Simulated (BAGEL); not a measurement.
# A workflow on Si2NH6Cl (SMILES N[SiH]([SiH3])Cl)

We compute a single-point energy (HF/def2-SVP), then a single-point energy (NEVPT2(2,2)/def2-SVP) of Si2NH6Cl. 

Program for the calculation: BAGEL 1.2.2.

1 further run of the same task is left out (set aside as unsound or not needed).

## 1. The structure to begin with

Si2NH6Cl has 10 atoms, charge 0, and is taken as a singlet. As SMILES, `N[SiH]([SiH3])Cl`. One bond was lengthened or shortened from a relaxed shape.

Bond lengths: N1–Si2 1.450 Å, Si2–Si3 2.336 Å, Si2–Cl4 2.083 Å, N1–H5 1.008 Å, N1–H6 1.008 Å, Si2–H7 1.482 Å, Si3–H8 1.486 Å, Si3–H9 1.489 Å, Si3–H10 1.488 Å. Some angles: N1–Si2–Si3 109.4°, N1–Si2–Cl4 114.5°, Si3–Si2–Cl4 106.1°, N1–Si2–H7 107.1°, Si3–Si2–H7 114.7°, Cl4–Si2–H7 105.1°, Si2–N1–H5 120.5°, Si2–N1–H6 120.3°, Si2–Si3–H8 110.2°, Si2–Si3–H9 108.8°.

## 2. The energy at HF/def2-SVP (density fitting with svp-jkfit) (run 1)

The input, input.json:

```json
{ "bagel": [

{
  "title": "molecule",
  "basis": "svp",
  "df_basis": "svp-jkfit",
  "geometry": [
    { "atom": "N", "xyz": [ -0.82892459,  2.64185602, -1.00214633 ] },
    { "atom": "Si", "xyz": [ -0.16761871,  0.04610932, -1.57735440 ] },
    { "atom": "Si", "xyz": [  1.28123431, -1.94792969,  2.08550175 ] },
    { "atom": "Cl", "xyz": [ -3.15508674, -2.14635093, -2.90715467 ] },
    { "atom": "H", "xyz": [ -1.89926546,  3.05173762,  0.51813834 ] },
    { "atom": "H", "xyz": [ -1.12598953,  3.89266574, -2.40791359 ] },
    { "atom": "H", "xyz": [  1.68015550,  0.11338357, -3.68156444 ] },
    { "atom": "H", "xyz": [  1.64821913, -4.69143408,  1.61590481 ] },
    { "atom": "H", "xyz": [ -0.63513695, -1.61344817,  4.11865809 ] },
    { "atom": "H", "xyz": [  3.70934341, -0.81749552,  2.93928001 ] }
  ]
},
{ "title": "hf", "charge": 0 },
{ "title": "print", "file": "orbitals.molden", "orbitals": true }

]}
```

Started as:

```
BAGEL_NUM_THREADS=1 BAGEL input.json > input.out
```

Output:

```text
* using 1 threads per process

  ===============================================================
  ===============================================================

  *** Geometry ***

  { "atom" : "N", "xyz" : [     -0.828925,      2.641856,     -1.002146 ] },
  { "atom" : "Si", "xyz" : [     -0.167619,      0.046109,     -1.577354 ] },
  { "atom" : "Si", "xyz" : [      1.281234,     -1.947930,      2.085502 ] },
  { "atom" : "Cl", "xyz" : [     -3.155087,     -2.146351,     -2.907155 ] },
  { "atom" : "H", "xyz" : [     -1.899265,      3.051738,      0.518138 ] },
  { "atom" : "H", "xyz" : [     -1.125990,      3.892666,     -2.407914 ] },
  { "atom" : "H", "xyz" : [      1.680155,      0.113384,     -3.681564 ] },
  { "atom" : "H", "xyz" : [      1.648219,     -4.691434,      1.615905 ] },
  { "atom" : "H", "xyz" : [     -0.635137,     -1.613448,      4.118658 ] },
  { "atom" : "H", "xyz" : [      3.709343,     -0.817496,      2.939280 ] },

  Number of auxiliary basis functions:      569

  Since a DF basis is specified, we compute 2- and 3-index integrals:
    o Being stored without compression. Storage requirement is 0.044 GB

  Number of basis functions:       98
  Number of electrons      :       58

    * METHOD: MOLECULE                             0.37

  *** RHF ***

  === Nuclear Repulsion ===
   283.4385984372

      * DIIS with orbital gradients will be used.

  === RHF iteration (svp) ===
      0      -1094.79919889          0.01371077           0.13
      1      -1094.91848313          0.00706897           0.17
      2      -1094.94821097          0.00118001           0.14
      3      -1094.94964994          0.00021941           0.12
      4      -1094.94970610          0.00006448           0.12
      5      -1094.94971081          0.00001150           0.12
      6      -1094.94971105          0.00000318           0.12
      7      -1094.94971107          0.00000080           0.13
      8      -1094.94971107          0.00000022           0.13
      9      -1094.94971107          0.00000008           0.13
     10      -1094.94971107          0.00000003           0.14
     11      -1094.94971107          0.00000001           0.11
    * SCF iteration converged.

    * Permanent dipole moment:
           (   -0.022515,    -1.234107,    -0.248946) a.u.

    * METHOD: HF                                   1.82

    * METHOD: PRINT                                0.04

  ===============================================================
```

It took 2.7 s on 1 thread of AMD EPYC 7R43 (Zen 3), shared host; peak memory 0.17 GiB.

## 3. The energy at NEVPT2(2,2)/def2-SVP (density fitting with svp-jkfit) (run 2)

The input, calc.json:

```json
{ "bagel" : [

{
  "title" : "molecule",
  "basis" : "svp",
  "df_basis" : "svp-jkfit",
  "angstrom" : "false",
  "geometry" : [
    { "atom" : "N", "xyz" : [    -0.82892459,     2.64185602,    -1.00214633 ] },
    { "atom" : "Si", "xyz" : [    -0.16761871,     0.04610932,    -1.57735440 ] },
    { "atom" : "Si", "xyz" : [     1.28123431,    -1.94792969,     2.08550175 ] },
    { "atom" : "Cl", "xyz" : [    -3.15508674,    -2.14635093,    -2.90715467 ] },
    { "atom" : "H", "xyz" : [    -1.89926546,     3.05173762,     0.51813834 ] },
    { "atom" : "H", "xyz" : [    -1.12598953,     3.89266574,    -2.40791359 ] },
    { "atom" : "H", "xyz" : [     1.68015550,     0.11338357,    -3.68156444 ] },
    { "atom" : "H", "xyz" : [     1.64821913,    -4.69143408,     1.61590481 ] },
    { "atom" : "H", "xyz" : [    -0.63513695,    -1.61344817,     4.11865809 ] },
    { "atom" : "H", "xyz" : [     3.70934341,    -0.81749552,     2.93928001 ] }
  ]
},

{ "title" : "hf" },

{ "title" : "nevpt2", "nstate" : 1, "nact" : 2, "nclosed" : 28, "active" : [17, 30], "maxiter" : 200, "natocc" : "true", "ncore" : 16 },

{ "title" : "print", "file" : "orbitals.molden", "orbitals" : "true" }

]}
```

Started as:

```
BAGEL_NUM_THREADS=1 BAGEL calc.json > calc.out
```

Output:

```text
* using 1 threads per process

  ===============================================================
  ===============================================================

  *** Geometry ***

  { "atom" : "N", "xyz" : [     -0.828925,      2.641856,     -1.002146 ] },
  { "atom" : "Si", "xyz" : [     -0.167619,      0.046109,     -1.577354 ] },
  { "atom" : "Si", "xyz" : [      1.281234,     -1.947930,      2.085502 ] },
[... 6 lines of this table left out ...]
  { "atom" : "H", "xyz" : [      3.709343,     -0.817496,      2.939280 ] },

  Number of auxiliary basis functions:      569

  Since a DF basis is specified, we compute 2- and 3-index integrals:
    o Being stored without compression. Storage requirement is 0.044 GB

  Number of basis functions:       98
  Number of electrons      :       58

    * METHOD: MOLECULE                             0.44

  *** RHF ***

[... 11 lines left out ...]
    * SCF iteration converged.
[... 1 line left out ...]
    * Permanent dipole moment:
[... 22 lines left out ...]
      0  0     -1094.94976748     1.45e-05      0.03

      1  0     -1094.95191535     2.26e-04      0.52
[... 33 lines of this table left out ...]
     18  0     -1094.96141495     6.03e-09      0.68

    * Second-order optimization converged. *

     guess   0:   closed 1.                   open ..

  === FCI iteration ===

      0  0     -1094.94963537     7.87e-02      0.00
      1  0     -1094.96141490     1.19e-04      0.00
      2  0 *   -1094.96141495     1.00e-15      0.00

     * ci vector, state   0, <S^2> = 0.0000
       2.     0.9972138533
       .2    -0.0745957824

  === DF-NEVPT2 calculation ===

    * 3-index integral transformation done
    * assembly done

      NEVPT2 correlation energy:   -0.4831009069      0.23

          (+0)     -0.4028808463
          (+0)'    -0.0302059109
          (+1)     -0.0064467154
          (+1)'    -0.0000000000
          (+2)     -0.0002500124
          (-1)     -0.0373696295
          (-1)'     0.0000000000
          (-2)     -0.0059477924

      NEVPT2 total energy:       -1095.4445158532

    * METHOD: NEVPT2                              15.81

    * METHOD: PRINT                                0.04

  ===============================================================
```

Wall time 19 s (1 thread of AMD EPYC 7R43 (Zen 3), shared host); peak memory 0.16 GiB.

## 4. Summary of results

| quantity | value |
| --- | --- |
| run 1, HF/def2-SVP: total energy | -1094.94971 Eh |
| run 1, HF/def2-SVP: dipole moment | 3.20 D |
| run 1, HF/def2-SVP: HOMO energy | -10.42 eV |
| run 1, HF/def2-SVP: LUMO energy | 3.53 eV |
| run 1, HF/def2-SVP: HOMO–LUMO gap | 13.96 eV |
| run 2, NEVPT2(2,2)/def2-SVP: total energy | -1095.44452 Eh |
